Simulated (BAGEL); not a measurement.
# doublet CH3B2Br+ at 3 levels

Wanted: a comparison of 3 runs (UHF/STO-3G, ROHF/6-31G*, UHF/6-31G*) of doublet CH3B2Br+. 

The results are computed with BAGEL 1.2.2.

4 further runs of the same task are left out: 4 that didn't finish. Runs told in other sessions of the task aren't counted.

## (1) The molecule

The species is CH3B2Br+ (7 atoms), meant as a doublet with charge +1. SMILES of the parent species: `BrC1BB1`. The shape is that of a PBE0-D4/def2-TZVP optimisation. That shape belongs to the parent species and isn't relaxed for this state.

Bond lengths: Br1–C2 1.896 Å, C2–B3 1.445 Å, C2–B4 1.604 Å, B3–B4 1.560 Å, C2–H5 1.154 Å, B3–H6 1.178 Å, B4–H7 1.187 Å. Some angles: Br1–C2–B3 141.4°, Br1–C2–B4 157.3°, B3–C2–B4 61.3°, C2–B3–B4 64.4°, C2–B4–B3 54.3°, Br1–C2–H5 98.5°, B3–C2–H5 120.1°, B4–C2–H5 58.8°, C2–B3–H6 140.1°, B4–B3–H6 155.5°.

## (2) The energy at UHF/STO-3G (density fitting with qzvpp-jkfit) (run 1)

input.json

```json
{ "bagel": [

{
  "title": "molecule",
  "basis": "sto-3g",
  "df_basis": "qzvpp-jkfit",
  "angstrom": true,
  "geometry": [
    { "atom": "Br", "xyz": [      -2.218900,      -1.008100,      -0.537700 ] },
    { "atom": "C", "xyz": [      -0.548400,      -0.233600,      -0.085800 ] },
    { "atom": "B", "xyz": [       0.110800,       0.489700,       0.976800 ] },
    { "atom": "B", "xyz": [       0.987200,       0.189600,      -0.278500 ] },
    { "atom": "H", "xyz": [       0.027700,      -0.495600,      -1.050400 ] },
    { "atom": "H", "xyz": [      -0.112900,       0.921700,       2.050200 ] },
    { "atom": "H", "xyz": [       1.815700,       0.068500,      -1.120300 ] }
  ]
},

{
  "title": "uhf",
  "charge": 1,
  "nopen": 1
},

{
  "title": "print",
  "file": "orbitals.molden",
  "orbitals": true
}

]}
```

Started as:

```sh
$ BAGEL_NUM_THREADS=1 BAGEL input.json > input.out
```

Standard output:

```text
* using 1 threads per process

  ===============================================================
  ===============================================================

  *** Geometry ***

  { "atom" : "Br", "xyz" : [     -4.193113,     -1.905033,     -1.016106 ] },
  { "atom" : "C", "xyz" : [     -1.036326,     -0.441440,     -0.162139 ] },
  { "atom" : "B", "xyz" : [      0.209382,      0.925399,      1.845884 ] },
  { "atom" : "B", "xyz" : [      1.865538,      0.358292,     -0.526289 ] },
  { "atom" : "H", "xyz" : [      0.052345,     -0.936548,     -1.984968 ] },
  { "atom" : "H", "xyz" : [     -0.213350,      1.741761,      3.874317 ] },
  { "atom" : "H", "xyz" : [      3.431176,      0.129446,     -2.117060 ] },

  Number of auxiliary basis functions:      545

  Since a DF basis is specified, we compute 2- and 3-index integrals:
    o Being stored without compression. Storage requirement is 0.006 GB

  Number of basis functions:       36
  Number of electrons      :       54

    * METHOD: MOLECULE                             0.19

  *** Open-shell HF ***

  === Nuclear Repulsion ===
   176.6546571068

      * DIIS with orbital gradients will be used.

  === UHF iteration (sto-3g) ===
      0      -2631.96144448          0.03534061           0.05
      1      -2632.08690750          0.02127015           0.05
      2      -2632.11962739          0.01213464           0.05
      3      -2632.13382631          0.00141140           0.05
      4      -2632.13456869          0.00071748           0.05
      5      -2632.13483422          0.00043520           0.05
      6      -2632.13499887          0.00020484           0.05
      7      -2632.13503603          0.00017651           0.05
      8      -2632.13506949          0.00015493           0.05
      9      -2632.13511396          0.00016275           0.05
[... 39 lines of this table left out ...]
     49      -2632.13647046          0.00000004           0.05
     50      -2632.13647046          0.00000003           0.05
     51      -2632.13647046          0.00000001           0.05
     52      -2632.13647046          0.00000001           0.05
    * SCF iteration converged.

    * S^2 (UHF) is 0.7571

    * Permanent dipole moment:
           (   -1.037685,    -0.137428,     0.446367) a.u.

    * METHOD: UHF                                  2.61

    * METHOD: PRINT                                0.00

  ===============================================================
```

Wall time 3 s (1 thread of Arm Neoverse V2, shared host).

## (3) The energy at ROHF/6-31G(d) (density fitting with qzvpp-jkfit, spherical functions) (run 2)

hf.json

```json
{ "bagel": [

{
  "title": "molecule",
  "basis": "6-31gs.json",
  "df_basis": "qzvpp-jkfit",
  "angstrom": true,
  "geometry": [
    { "atom": "Br", "xyz": [   -2.218900,   -1.008100,   -0.537700 ] },
    { "atom": "C", "xyz": [   -0.548400,   -0.233600,   -0.085800 ] },
    { "atom": "B", "xyz": [    0.110800,    0.489700,    0.976800 ] },
    { "atom": "B", "xyz": [    0.987200,    0.189600,   -0.278500 ] },
    { "atom": "H", "xyz": [    0.027700,   -0.495600,   -1.050400 ] },
    { "atom": "H", "xyz": [   -0.112900,    0.921700,    2.050200 ] },
    { "atom": "H", "xyz": [    1.815700,    0.068500,   -1.120300 ] }
  ]
},
{ "title": "rohf", "charge": 1, "nopen": 1 },
{ "title": "print", "file": "orbitals.molden", "orbitals": true }

]}
```

The basis set 6-31G* is read from a file made from the Basis Set Exchange's data (not shown).

Started as:

```sh
$ BAGEL_NUM_THREADS=1 BAGEL hf.json > hf.out
```

Standard output:

```text
* using 1 threads per process

  ===============================================================
  ===============================================================

  *** Geometry ***

  { "atom" : "Br", "xyz" : [     -4.193113,     -1.905033,     -1.016106 ] },
  { "atom" : "C", "xyz" : [     -1.036326,     -0.441440,     -0.162139 ] },
  { "atom" : "B", "xyz" : [      0.209382,      0.925399,      1.845884 ] },
  { "atom" : "B", "xyz" : [      1.865538,      0.358292,     -0.526289 ] },
  { "atom" : "H", "xyz" : [      0.052345,     -0.936548,     -1.984968 ] },
  { "atom" : "H", "xyz" : [     -0.213350,      1.741761,      3.874317 ] },
  { "atom" : "H", "xyz" : [      3.431176,      0.129446,     -2.117060 ] },

  Number of auxiliary basis functions:      545

  Since a DF basis is specified, we compute 2- and 3-index integrals:
    o Being stored without compression. Storage requirement is 0.028 GB

  Number of basis functions:       80
  Number of electrons      :       54

    * METHOD: MOLECULE                             0.27

  *** Open-shell HF ***

  === Nuclear Repulsion ===
   176.6546571068

      * DIIS with orbital gradients will be used.

  === ROHF iteration (6-31gs.json) ===
      0      -2660.52661998          0.02174326           0.12
      1      -2660.60114829          0.00658644           0.12
      2      -2660.61177755          0.00333451           0.12
      3      -2660.61542729          0.00198287           0.12
      4      -2660.61791069          0.00120097           0.12
      5      -2660.61946197          0.00090424           0.12
      6      -2660.62049793          0.00054968           0.12
      7      -2660.62088120          0.00034950           0.12
      8      -2660.62097281          0.00016331           0.12
      9      -2660.62104220          0.00005026           0.12
[... 16 lines of this table left out ...]
     26      -2660.62106063          0.00000004           0.12
     27      -2660.62106063          0.00000003           0.12
     28      -2660.62106063          0.00000002           0.12
     29      -2660.62106063          0.00000001           0.12
    * SCF iteration converged.

    * S^2 (ROHF) is 0.7500

    * Permanent dipole moment:
           (   -2.558628,    -0.979861,    -0.255424) a.u.

    * METHOD: ROHF                                 3.84

    * METHOD: PRINT                                0.01

  ===============================================================
```

It took 4.5 s on 1 thread of Arm Neoverse V2, shared host; peak memory 0.13 GiB.

## (4) The energy at UHF/6-31G(d) (density fitting with qzvpp-jkfit, spherical functions) (run 3)

hf.json

```json
{ "bagel": [

{
  "title": "molecule",
  "basis": "6-31gs.json",
  "df_basis": "qzvpp-jkfit",
  "angstrom": "true",
  "geometry": [
    { "atom": "Br", "xyz": [      -2.218900,      -1.008100,      -0.537700 ] },
    { "atom": "C", "xyz": [      -0.548400,      -0.233600,      -0.085800 ] },
    { "atom": "B", "xyz": [       0.110800,       0.489700,       0.976800 ] },
    { "atom": "B", "xyz": [       0.987200,       0.189600,      -0.278500 ] },
    { "atom": "H", "xyz": [       0.027700,      -0.495600,      -1.050400 ] },
    { "atom": "H", "xyz": [      -0.112900,       0.921700,       2.050200 ] },
    { "atom": "H", "xyz": [       1.815700,       0.068500,      -1.120300 ] }
  ]
},

{
  "title": "uhf",
  "charge": 1,
  "nopen": 1
},

{
  "title": "print",
  "file": "orbitals.molden",
  "orbitals": "true"
}

]}
```

The basis set 6-31G* is read from a file made from the Basis Set Exchange's data (not shown).

Started as:

```sh
$ BAGEL_NUM_THREADS=1 BAGEL hf.json > hf.out
```

Standard output:

```text
* using 1 threads per process

  ===============================================================
  ===============================================================

  *** Geometry ***

  { "atom" : "Br", "xyz" : [     -4.193113,     -1.905033,     -1.016106 ] },
  { "atom" : "C", "xyz" : [     -1.036326,     -0.441440,     -0.162139 ] },
  { "atom" : "B", "xyz" : [      0.209382,      0.925399,      1.845884 ] },
  { "atom" : "B", "xyz" : [      1.865538,      0.358292,     -0.526289 ] },
  { "atom" : "H", "xyz" : [      0.052345,     -0.936548,     -1.984968 ] },
  { "atom" : "H", "xyz" : [     -0.213350,      1.741761,      3.874317 ] },
  { "atom" : "H", "xyz" : [      3.431176,      0.129446,     -2.117060 ] },

  Number of auxiliary basis functions:      545

  Since a DF basis is specified, we compute 2- and 3-index integrals:
    o Being stored without compression. Storage requirement is 0.028 GB

  Number of basis functions:       80
  Number of electrons      :       54

    * METHOD: MOLECULE                             0.26

  *** Open-shell HF ***

  === Nuclear Repulsion ===
   176.6546571068

      * DIIS with orbital gradients will be used.

  === UHF iteration (6-31gs.json) ===
      0      -2660.52661998          0.02174326           0.12
      1      -2660.60744212          0.00652205           0.12
      2      -2660.61897560          0.00316214           0.12
      3      -2660.62223573          0.00179534           0.12
      4      -2660.62423089          0.00090557           0.12
      5      -2660.62519666          0.00063960           0.12
      6      -2660.62594596          0.00037069           0.12
      7      -2660.62618013          0.00025336           0.12
      8      -2660.62635852          0.00015197           0.12
      9      -2660.62647058          0.00005818           0.12
[... 34 lines of this table left out ...]
     44      -2660.62656743          0.00000002           0.12
     45      -2660.62656743          0.00000001           0.12
     46      -2660.62656743          0.00000001           0.12
     47      -2660.62656743          0.00000001           0.12
    * SCF iteration converged.

    * S^2 (UHF) is 0.7985

    * Permanent dipole moment:
           (   -2.534310,    -0.969119,    -0.250202) a.u.

    * METHOD: UHF                                  6.02

    * METHOD: PRINT                                0.01

  ===============================================================
```

Wall time 6.6 s (1 thread of Arm Neoverse V2, shared host); peak memory 0.12 GiB.

## (5) Overview of the runs

```
run                                                                level   energy (Eh)   ⟨S²⟩  wall time
  1                        UHF/STO-3G (density fitting with qzvpp-jkfit)  -2632.136470  0.757        3 s
  2  ROHF/6-31G* (density fitting with qzvpp-jkfit, spherical functions)  -2660.621061  0.750      4.5 s
  3   UHF/6-31G* (density fitting with qzvpp-jkfit, spherical functions)  -2660.626567  0.798      6.6 s
```

## (6) Summary of results

```
           quantity           value
run 3: total energy  -2660.62657 Eh
        run 3: ⟨S²⟩           0.798
```

In words: In run 1 the basis is minimal, so the values are rough. All runs together took 14 s, the longest 6.6 s.
